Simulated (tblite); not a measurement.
# C6H12OSi: the cost of one run

Programs: tblite 0.8.0 and PySCF 2.14.0, with density-fitted response routines of our own. Each step states its level of theory. These are calculated values for one molecule, in the gas phase or a continuum, unless marked as measured. Atoms are numbered from 0 throughout.

## (1) The starting structure

20 atoms, charge 0, multiplicity 1; geometry from: force field or distance geometry start.

Bonds of the start (Å): C0–C1 1.32, C1–O2 1.43, O2–Si3 1.76, Si3–C4 1.86, C4–C5 1.54, C5–C6 1.52, C6–C7 1.53, C7–C4 1.52, C0–H8 1.08, C0–H9 1.09, C1–H10 1.10, Si3–H11 1.46, Si3–H12 1.47, C4–H13 1.10, C5–H14 1.10, C5–H15 1.10, C6–H16 1.10, C6–H17 1.10, C7–H18 1.10, C7–H19 1.11.

## (2) Relaxing the molecule with GFN2-xTB

The job: settings as JSON, then the geometry in Å.

```
{"job": {"kind": "relax", "xc": "GFN2-xTB", "basis": "xTB"}, "charge": 0, "multiplicity": 1}
C     -3.764100     0.206900     0.098600
C     -3.074400    -0.869800     0.420600
O     -1.701700    -0.705300     0.767300
Si    -0.690800    -0.389700    -0.639900
C      0.887200     0.444000    -0.122200
C      1.833000     0.701000    -1.310700
C      2.956400     0.448700    -0.321500
C      1.977000    -0.453400     0.433300
H     -3.271600     1.167700     0.101400
H     -4.822700     0.168900    -0.165500
H     -3.521400    -1.872000     0.444900
H     -0.434800    -1.663500    -1.305100
H     -1.504500     0.496500    -1.484800
H      0.719700     1.328800     0.502700
H      1.732900     1.726200    -1.692100
H      1.673500    -0.115200    -2.037400
H      3.825900    -0.079300    -0.727300
H      3.197500     1.367300     0.232700
H      2.068900    -0.409600     1.533600
H      1.908700    -1.487500     0.039600
```

Launch:

```
$ OMP_NUM_THREADS=1 python probes_run.py task.json out
```

This one command runs all jobs of the session in turn.

**Question.** How long does this first job take on 1 thread of Arm Neoverse N1, shared host, and how much memory does it need?

About 3.2 s, with a peak of 0.18 GiB.
